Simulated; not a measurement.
# ReAu: a trial structure relaxed, part 2 of 4

Where does ReAu go from the start given, NaTl (B32) type (Fd-3m, No. 227)?

DFT PBE, scalar-relativistic, plane waves, PAW. Earlier steps stand in the parts before.

## 5. Full relaxation

File input.yaml:

```yaml
crystal:
  lattice:
    - [0.0, 3.2047756371, 3.2047756371]
    - [3.2047756371, 0.0, 3.2047756371]
    - [3.2047756371, 3.2047756371, 0.0]
  atoms:
    - { symbol: Re, position: [0.5, 0.5, 0.5] }
    - { symbol: Re, position: [0.75, 0.75, 0.75] }
    - { symbol: Au, position: [0.0, 0.0, 0.0] }
    - { symbol: Au, position: [0.25, 0.25, 0.25] }
basis:
  ecutwfc: 420
kpoints:
  mp_grid: { grid: [12, 12, 12] }
hamiltonian:
  xc: pbe
scf:
  occupations: { method: gaussian, width: 0.1 }
output:
  forces: true
  stress: true
  eigenvalues: true
relax:
  adjacent_minimum: "off"
  f_tol: 0.01
  max_steps: 80
  cell: { stress_tol: 0.05 }
```

Run with:

```console
$ dft run input.yaml --threads 1 --pin off --max-ram 2560MiB --backend cpu --events-out ev --progress --plain --runs-dir out
```

What it wrote:

```text
Warning: RAYON_NUM_THREADS=1 ignored (pool sized by the plan → 1); use --threads N
Engine: dft, x86_64-unknown-linux-gnu
Pseudopotentials: kind: paw
Pseudopotential: Re, paw, valence charge 15, recommended cutoff 420 eV (normal), Re.paw
Pseudopotential: Au, paw, valence charge 19, recommended cutoff 420 eV (normal), Au.paw
Functional definition: PBE
  parameter kappa = 0.804
  parameter beta = 0.06672455060314922
  exchange = pbe_x(kappa = kappa, mu = beta*pi^2/3)
  correlation = pbe_c(beta = beta)
Crystal: 4 atoms, lattice volume = 65.830 Å³
Basis set: ecut = 420 eV, 1243 PW (Γ), exchange–correlation on 64×64×64 points (8 copies of the dense FFT grid, shifted against one another)
Bands: 41, of which v1, the nominal top of the filled ones, is band 34 counted from 1 (33 counted from 0)
Symmetry: 48 space group operations
Space group: Fd-3m (ITA 227), of the structure as read, at distance tolerance 4.0e-5 Å
k-points: 72 of 1728
Non-local potential: Re, projectors of the file, l = 0: 3, l = 1: 2, l = 2: 2, l = 3: 1
Non-local potential: Au, projectors of the file, l = 0: 3, l = 1: 2, l = 2: 2, l = 3: 1
PAW form: soft (Blöchl's): semilocal exchange-correlation on the pseudo side does not see the compensation charge
PAW one-centre angular grid: Re, 590 points (default); XC on 64 Gauss nodes
PAW one-centre angular grid: Au, 590 points (default); XC on 64 Gauss nodes
Initial density: superposition of atomic densities (neutral atoms: chi_scale 0, normalization atom), corrected by the library's trained network
Initial wavefunctions: pseudopotential atomic-orbital guess
Functional: x = pbe(κ = 0.804, μ = 0.2195149727645171), c = pbe(β = 0.06672455060314922)
SCF iter   1: F=—  HF=-48031.780154 eV  |F-HF|=—  |Δ(HF+E_count)|=         —  Δρ=5.47e-3  dr2=3.17e-2  ethr=1.77e-3  ⟨swp⟩=5.2  Hψ=9210  notcnv=0
preconditioner: auto → Kerker (q_TF=auto, 2.743 Å⁻¹)  [metal: Δε(μ)=0.014 eV  Ē_g=6.854 eV  σ=0.100 eV  W_gap=0.08  n_scr=14 (ndim 8)  ℏωp=27.5 eV  f_vac=0.000  D(μ)=4.79/eV (n_scr^D=58)]
SCF iter   2: F=—  HF=-48031.779194 eV  |F-HF|=—  |Δ(HF+E_count)|=   9.61e-4  Δρ=3.11e-3  dr2=1.02e-2  ethr=4.66e-5  ⟨swp⟩=1.8  Hψ=3745  notcnv=0
SCF iter   3: F=—  HF=-48031.777760 eV  |F-HF|=—  |Δ(HF+E_count)|=   1.43e-3  Δρ=4.65e-4  dr2=1.86e-4  ethr=1.49e-5  ⟨swp⟩=2.0  Hψ=3554  notcnv=0
SCF iter   4: F=—  HF=-48031.777738 eV  |F-HF|=—  |Δ(HF+E_count)|=   2.15e-5  Δρ=1.26e-4  dr2=1.11e-5  ethr=2.73e-7  ⟨swp⟩=2.1  Hψ=3815  notcnv=0
SCF iter   5: F=—  HF=-48031.777747 eV  |F-HF|=—  |Δ(HF+E_count)|=   8.24e-6  Δρ=2.48e-5  dr2=5.01e-7  ethr=1.64e-8  ⟨swp⟩=2.1  Hψ=4143  notcnv=0
SCF iter   6: F=-48031.777747 eV  HF=-48031.777747 eV  |F-HF|=3.11e-9  |Δ(HF+E_count)|=   4.47e-8  Δρ=5.23e-6  dr2=1.37e-8  ethr=1.47e-10  ⟨swp⟩=7.7  Hψ=10813  notcnv=0
SCF 1 converged in 6 iterations: F = -48031.777747 eV  dr2 = 1.37e-8
relax step   1: F+E_penalty+E_count = -48031.77774655 eV  Δ(F+E_penalty+E_count) = +0.000e0 eV  max|allowed force component| = 1.438e-17 eV/Å  Δτ_max = 0.0000 Å  P = -0.236 GPa  Ω = 65.830 Å³  (6 SCF iters, dr2 threshold 1.00e-7 eV, accepted)
Crystal: 4 atoms, lattice volume = 65.590 Å³
Initial density: handed on by an earlier stage of this run
Initial wavefunctions: those handed on with the density
iter 1 solved again at ethr=1.64e-6 eV; its pass at ethr=3.10e-3 eV (dr2=1.11e-3 eV) is discarded
SCF iter   1: F=—  HF=-48031.777825 eV  |F-HF|=—  |Δ(HF+E_count)|=         —  Δρ=8.45e-4  dr2=1.19e-3  ethr=1.64e-6  ⟨swp⟩=1.0  Hψ=9119  notcnv=0
preconditioner: auto → Kerker (q_TF=auto, 2.745 Å⁻¹)  [metal: Δε(μ)=0.035 eV  Ē_g=6.828 eV  σ=0.100 eV  W_gap=0.20  n_scr=14 (ndim 8)  ℏωp=27.5 eV  f_vac=0.000  D(μ)=4.85/eV (n_scr^D=58)]
SCF iter   2: F=—  HF=-48031.777676 eV  |F-HF|=—  |Δ(HF+E_count)|=   1.49e-4  Δρ=4.72e-4  dr2=4.08e-4  ethr=1.64e-6  ⟨swp⟩=1.0  Hψ=2952  notcnv=0
SCF iter   3: F=—  HF=-48031.777592 eV  |F-HF|=—  |Δ(HF+E_count)|=   8.43e-5  Δρ=9.56e-5  dr2=8.56e-6  ethr=6.00e-7  ⟨swp⟩=2.0  Hψ=3640  notcnv=0
SCF iter   4: F=—  HF=-48031.777591 eV  |F-HF|=—  |Δ(HF+E_count)|=   4.50e-7  Δρ=1.59e-5  dr2=2.03e-7  ethr=1.26e-8  ⟨swp⟩=2.2  Hψ=4398  notcnv=0
iter 5 did not close the SCF: its close was put off for the readings that it lacked (scf_convergence_deferred on its scf_iter line)
SCF iter   5: F=-48031.777591 eV  HF=-48031.777591 eV  |F-HF|=1.67e-10  |Δ(HF+E_count)|=   2.31e-8  Δρ=2.87e-6  dr2=2.91e-9  ethr=2.98e-10  ⟨swp⟩=2.1  Hψ=5238  notcnv=0
SCF iter   6: F=-48031.777591 eV  HF=-48031.777591 eV  |F-HF|=2.18e-11  |Δ(HF+E_count)|=  5.60e-10  Δρ=3.98e-7  dr2=5.05e-11  ethr=4.29e-12  ⟨swp⟩=1.2  Hψ=7824  notcnv=0
SCF 2 converged in 6 iterations: F = -48031.777591 eV  dr2 = 5.05e-11
relax step   2: F+E_penalty+E_count = -48031.77759122 eV  Δ(F+E_penalty+E_count) = +1.553e-4 eV  max|allowed force component| = 1.076e-16 eV/Å  Δτ_max = 0.0000 Å  P = +0.650 GPa  Ω = 65.590 Å³  energy of the carried Pulay correction = +1.517e-4 eV  (6 SCF iters, dr2 threshold 1.39e-7 eV, rejected (line search))
Crystal: 4 atoms, lattice volume = 65.766 Å³
iter 1 solved again at ethr=8.80e-7 eV; its pass at ethr=3.10e-3 eV (dr2=5.99e-4 eV) is discarded
SCF iter   1: F=—  HF=-48031.777957 eV  |F-HF|=—  |Δ(HF+E_count)|=         —  Δρ=6.19e-4  dr2=6.40e-4  ethr=8.80e-7  ⟨swp⟩=1.0  Hψ=9113  notcnv=0
preconditioner: auto → Kerker (q_TF=auto, 2.744 Å⁻¹)  [metal: Δε(μ)=0.031 eV  Ē_g=6.823 eV  σ=0.100 eV  W_gap=0.17  n_scr=14 (ndim 8)  ℏωp=27.5 eV  f_vac=0.000  D(μ)=4.84/eV (n_scr^D=58)]
SCF iter   2: F=—  HF=-48031.777878 eV  |F-HF|=—  |Δ(HF+E_count)|=   7.90e-5  Δρ=3.46e-4  dr2=2.20e-4  ethr=8.80e-7  ⟨swp⟩=1.0  Hψ=2952  notcnv=0
SCF iter   3: F=—  HF=-48031.777834 eV  |F-HF|=—  |Δ(HF+E_count)|=   4.43e-5  Δρ=7.05e-5  dr2=4.55e-6  ethr=3.24e-7  ⟨swp⟩=2.0  Hψ=3647  notcnv=0
SCF iter   4: F=—  HF=-48031.777834 eV  |F-HF|=—  |Δ(HF+E_count)|=   9.72e-7  Δρ=1.17e-5  dr2=1.13e-7  ethr=6.70e-9  ⟨swp⟩=2.1  Hψ=4317  notcnv=0
SCF iter   5: F=—  HF=-48031.777834 eV  |F-HF|=—  |Δ(HF+E_count)|=   1.27e-8  Δρ=2.12e-6  dr2=1.52e-9  ethr=1.67e-10  ⟨swp⟩=2.1  Hψ=5293  notcnv=0
SCF iter   6: F=-48031.777834 eV  HF=-48031.777834 eV  |F-HF|=1.46e-11  |Δ(HF+E_count)|=  3.42e-10  Δρ=2.91e-7  dr2=2.60e-11  ethr=1.00e-12  ⟨swp⟩=3.2  Hψ=12361  notcnv=0
SCF 3 converged in 6 iterations: F = -48031.777834 eV  dr2 = 2.60e-11
relax step   3: F+E_penalty+E_count = -48031.77783446 eV  Δ(F+E_penalty+E_count) = -8.791e-5 eV  max|allowed force component| = 1.081e-16 eV/Å  Δτ_max = 0.0000 Å  P = -0.001 GPa  Ω = 65.766 Å³  energy of the carried Pulay correction = +4.045e-5 eV  (6 SCF iters, accepted)
Initial wavefunctions: pseudopotential atomic-orbital guess (no wavefunctions were taken with the density)
iter 1 solved again at ethr=2.11e-8 eV; its pass at ethr=3.10e-3 eV (dr2=1.44e-5 eV) is discarded
SCF iter   1: F=—  HF=-48031.777804 eV  |F-HF|=—  |Δ(HF+E_count)|=         —  Δρ=1.91e-6  dr2=4.79e-10  ethr=2.11e-8  ⟨swp⟩=3.5  Hψ=17186  notcnv=0
eigensolver tolerance schedule: the retry pair's looser diagonalisation over-reported the residual by 30043.52 of it (diagonalisation noise at 0.26 of the residual, at the tolerance the schedule requests for it); recorded, not acted on — ethr = c·dr2/N_el stays at c = 1.0e-1
preconditioner: auto → Kerker (q_TF=auto, 2.744 Å⁻¹)  [metal: Δε(μ)=0.033 eV  Ē_g=6.816 eV  σ=0.100 eV  W_gap=0.19  n_scr=14 (ndim 8)  ℏωp=27.5 eV  f_vac=0.000  D(μ)=4.85/eV (n_scr^D=58)]
SCF iter   2: F=—  HF=-48031.777811 eV  |F-HF|=—  |Δ(HF+E_count)|=   7.32e-6  Δρ=9.68e-7  dr2=1.12e-10  ethr=1.00e-12  ⟨swp⟩=3.3  Hψ=6935  notcnv=0
iter 3 did not close the SCF: its close was put off for the readings that it lacked (scf_convergence_deferred on its scf_iter line)
SCF iter   3: F=-48031.777811 eV  HF=-48031.777811 eV  |F-HF|=4.37e-11  |Δ(HF+E_count)|=  7.28e-12  Δρ=3.21e-7  dr2=1.43e-11  ethr=1.00e-12  ⟨swp⟩=1.0  Hψ=2952  notcnv=0
iter 4 did not close the SCF: its close was put off for the readings that it lacked (scf_convergence_deferred on its scf_iter line)
SCF iter   4: F=-48031.777811 eV  HF=-48031.777811 eV  |F-HF|=1.46e-11  |Δ(HF+E_count)|=  1.46e-11  Δρ=4.45e-8  dr2=5.35e-13  ethr=1.00e-12  ⟨swp⟩=1.0  Hψ=2952  notcnv=0
iter 5 did not close the SCF: its close was put off for the readings that it lacked (scf_convergence_deferred on its scf_iter line)
SCF iter   5: F=-48031.777811 eV  HF=-48031.777811 eV  |F-HF|=7.28e-12  |Δ(HF+E_count)|=  7.28e-12  Δρ=9.15e-9  dr2=2.90e-14  ethr=1.00e-12  ⟨swp⟩=1.0  Hψ=2952  notcnv=0
iter 6 did not close the SCF: its close was put off for the readings that it lacked (scf_convergence_deferred on its scf_iter line)
SCF iter   6: F=-48031.777811 eV  HF=-48031.777811 eV  |F-HF|=1.46e-11  |Δ(HF+E_count)|=  7.28e-12  Δρ=1.68e-9  dr2=1.74e-15  ethr=1.00e-12  ⟨swp⟩=1.0  Hψ=2952  notcnv=0
SCF iter   7: F=-48031.777811 eV  HF=-48031.777811 eV  |F-HF|=7.28e-12  |Δ(HF+E_count)|=  7.28e-12  Δρ=3.21e-10  dr2=9.26e-17  ethr=1.00e-12  ⟨swp⟩=1.0  Hψ=6192  notcnv=0
SCF 4 converged in 7 iterations: F = -48031.777811 eV  dr2 = 9.26e-17
relax step   4: F+E_penalty+E_count = -48031.77781127 eV  Δ(F+E_penalty+E_count) = +2.319e-5 eV  max|allowed force component| = 1.136e-16 eV/Å  Δτ_max = 0.0000 Å  P = -0.001 GPa  Ω = 65.766 Å³  stress off target by 1.41e-3 GPa  SCF on the basis re-selected at this cell (its energy is not comparable with the rows above)  (7 SCF iters)
basis re-selected at this cell: Δ(F+E_penalty+E_count) = +2.319e-5 eV, ΔP = -0.000 GPa vs the last step (what re-selecting the basis moved, of the pressure what is left beyond the Pulay correction that the steps carried, after the strain that the cell walked since its last selection, with what the two solves' SCF thresholds leave and, on support functions, any second-order correction that the steps lacked; it is no measure of the basis error at this ecutwfc). This SCF's stress stands 1.41e-3 GPa from its target on what of the cell is left free (relax.cell.stress_tol is 5.00e-2 GPa) and its largest allowed force component is 1.14e-16 eV/Å (relax.f_tol is 1.00e-2 eV/Å): within both
SCF converged after 7 iterations
Free energy (F): -48031.777811 eV
Harris-Foulkes:  -48031.777811 eV  (|F-HF|=7.28e-12)
Internal energy: -48031.753575 eV  (E = F + TS)
E sigma→0 (E₀):  -48031.765693 eV
Entropy (-TS):   -0.024236 eV (-6.059 meV/atom)
Fermi energy:    21.900279 eV
--- Per-component energies (eV) ---
  E_band       = -608.887895
  E_kinetic    = 2281.847226
  E_local      = -5129.527909  (includes V_loc(G=0)·N_el)
  E_nonlocal   = 247.337486
  E_hartree    = 2076.627931
  E_xc         = -1260.583375
  E_vxc        = -1154.533725  (∫ρ·V_xc dr)
  E_paw        = -36730.246026  (= ΣΔE_a)
  E_vpaw       = -1007.269593  (= ΣTr[D̂ρ^β])
  E_aug_tail   = 0.002758  (compensation charges beyond the density's cutoff)
  E_ewald      = -9517.211667
  E_smearing   = -0.024236  (= −TS)
  E_closure    = 0.000000  (closes the sum)
  Σ components = -48031.777811   (vs F -48031.777811, Δ=0.00e0)
--- Forces (eV/Å), atoms counted from 1 ---
  atom   1  Re     0.00000000     0.00000000     0.00000000
  atom   2  Re    -0.00000000    -0.00000000    -0.00000000
  atom   3  Au     0.00000000     0.00000000     0.00000000
  atom   4  Au    -0.00000000    -0.00000000    -0.00000000
  max |Σ_I F_I| component: 3.59e-17 eV/Å
--- Stress (GPa, compression-positive) ---
       -0.001406       0.000000      -0.000000
        0.000000      -0.001406       0.000000
        0.000000       0.000000      -0.001406
  P = ⅓ Tr σ = -0.0014 GPa (-0.014 kbar)
--- Band table (eV; the first three rows and the last of 72) ---
  k-point 0: bands = ["-84.2707", "-84.2560", "-58.4770", "-58.4090", "-35.7607", "-35.7607", "-35.7607", "-35.6622", "-35.6622", "-35.6622", "-20.4537", "-20.4537", "-20.4537", "-20.1521", "-20.1521", "-20.1521", "11.6120", "14.7937", "14.7937", "16.0233", "16.0233", "16.0233", "16.5444", "16.5444", "16.5444", "18.4737", "18.4737", "18.9711", "18.9711", "18.9711", "21.2393", "21.2393", "22.4735", "22.4735", "22.4735", "23.2303", "23.2303", "25.4406", "25.9401", "28.2972", "28.2972"]
  k-point 1: bands = ["-84.2705", "-84.2562", "-58.4761", "-58.4099", "-35.7613", "-35.7613", "-35.7602", "-35.6627", "-35.6616", "-35.6616", "-20.4559", "-20.4559", "-20.4529", "-20.1534", "-20.1499", "-20.1499", "11.7182", "14.8483", "14.8483", "15.8932", "15.9909", "15.9909", "16.5758", "16.5758", "16.5951", "18.4580", "18.4580", "18.9407", "18.9407", "18.9920", "21.2423", "21.2423", "22.0302", "22.3685", "22.3685", "23.2384", "23.2384", "25.5518", "26.1335", "28.3902", "28.3902"]
  k-point 2: bands = ["-84.2699", "-84.2567", "-58.4737", "-58.4124", "-35.7629", "-35.7629", "-35.7589", "-35.6640", "-35.6600", "-35.6600", "-20.4617", "-20.4617", "-20.4504", "-20.1568", "-20.1440", "-20.1440", "12.0286", "15.0060", "15.0060", "15.6519", "15.9222", "15.9222", "16.6287", "16.6453", "16.6453", "18.3562", "18.3562", "18.9154", "18.9154", "19.0400", "21.0095", "21.2086", "21.2086", "22.1536", "22.1536", "23.2271", "23.2271", "25.7872", "26.5310", "28.3223", "28.6271"]
  k-point 71: bands = ["-84.2633", "-84.2633", "-58.4431", "-58.4431", "-35.7772", "-35.7772", "-35.7119", "-35.7119", "-35.6454", "-35.6454", "-20.5137", "-20.5137", "-20.3038", "-20.3038", "-20.0922", "-20.0922", "14.8392", "14.8392", "14.9049", "14.9049", "16.1265", "16.1265", "16.8171", "16.8171", "17.4914", "17.4914", "18.2834", "18.2834", "18.7957", "18.7957", "20.3668", "20.3668", "21.0847", "21.0847", "22.7045", "22.7045", "22.9007", "22.9007", "23.3602", "23.3602", "30.4721"]
--- Relaxed structure (3 steps of the walk, 2 accepted, 1 SCFs on fresh bases) ---
  F+E_penalty+E_count = -48031.77781127 eV   max|allowed force component| = 1.136e-16 eV/Å   (the final SCF, on the basis selected at the relaxed cell)
  cell:  # Å, volume = 65.7658 Å³
    - [5.652678348993546e-35, 3.203736311852281, 3.203736311852281]
    - [3.203736311852281, 7.881903613385367e-35, 3.203736311852281]
    - [3.203736311852281, 3.203736311852281, 1.3056890834294952e-34]
  atoms:
    - { symbol: Re, position: [0.5, 0.5, 0.5] }
    - { symbol: Re, position: [0.75, 0.75, 0.75] }
    - { symbol: Au, position: [9.194317605108705e-37, -3.4625408853281726e-36, -2.543109124817302e-36] }
    - { symbol: Au, position: [0.25, 0.25, 0.25] }
```

Run time: 32 s. Hardware: 1 thread of Intel Xeon Platinum 8488C (Sapphire Rapids), shared host; peak memory 0.49 GiB.

The steps of the relaxation:

```csv
step,energy from step 1 (eV/cell),largest force component (eV/Å),pressure (GPa),volume (Å³)
1,0.0000,0.0000,-0.24,65.83
2,0.0002,0.0000,0.65,65.59
3,-0.0001,0.0000,0.00,65.77
4,-0.0001,0.0000,0.00,65.77
```

Step 1 is the start. Step 4 repeats the geometry before it on a plane-wave basis chosen anew for that cell, so its energy need not be comparable with the rows above. Step 2 was tried and not accepted.

Lengths and angles in the start's conventional setting:

|  | before | after | change |
| --- | --- | --- | --- |
| a (Å) | 6.410 | 6.407 | 0.0 % |
| b (Å) | 6.410 | 6.407 | 0.0 % |
| c (Å) | 6.410 | 6.407 | 0.0 % |
| volume (Å³/atom) | 16.46 | 16.44 | -0.1 % |
| shortest distance (Å) | 2.775 | 2.775 | 0.0 % |
| space group (0.01 Å) | Fd-3m | Fd-3m | same |

The run keeps the 48 symmetry operations of the start, so it could not have lowered the symmetry.

(Continued in part 3 of 4.)
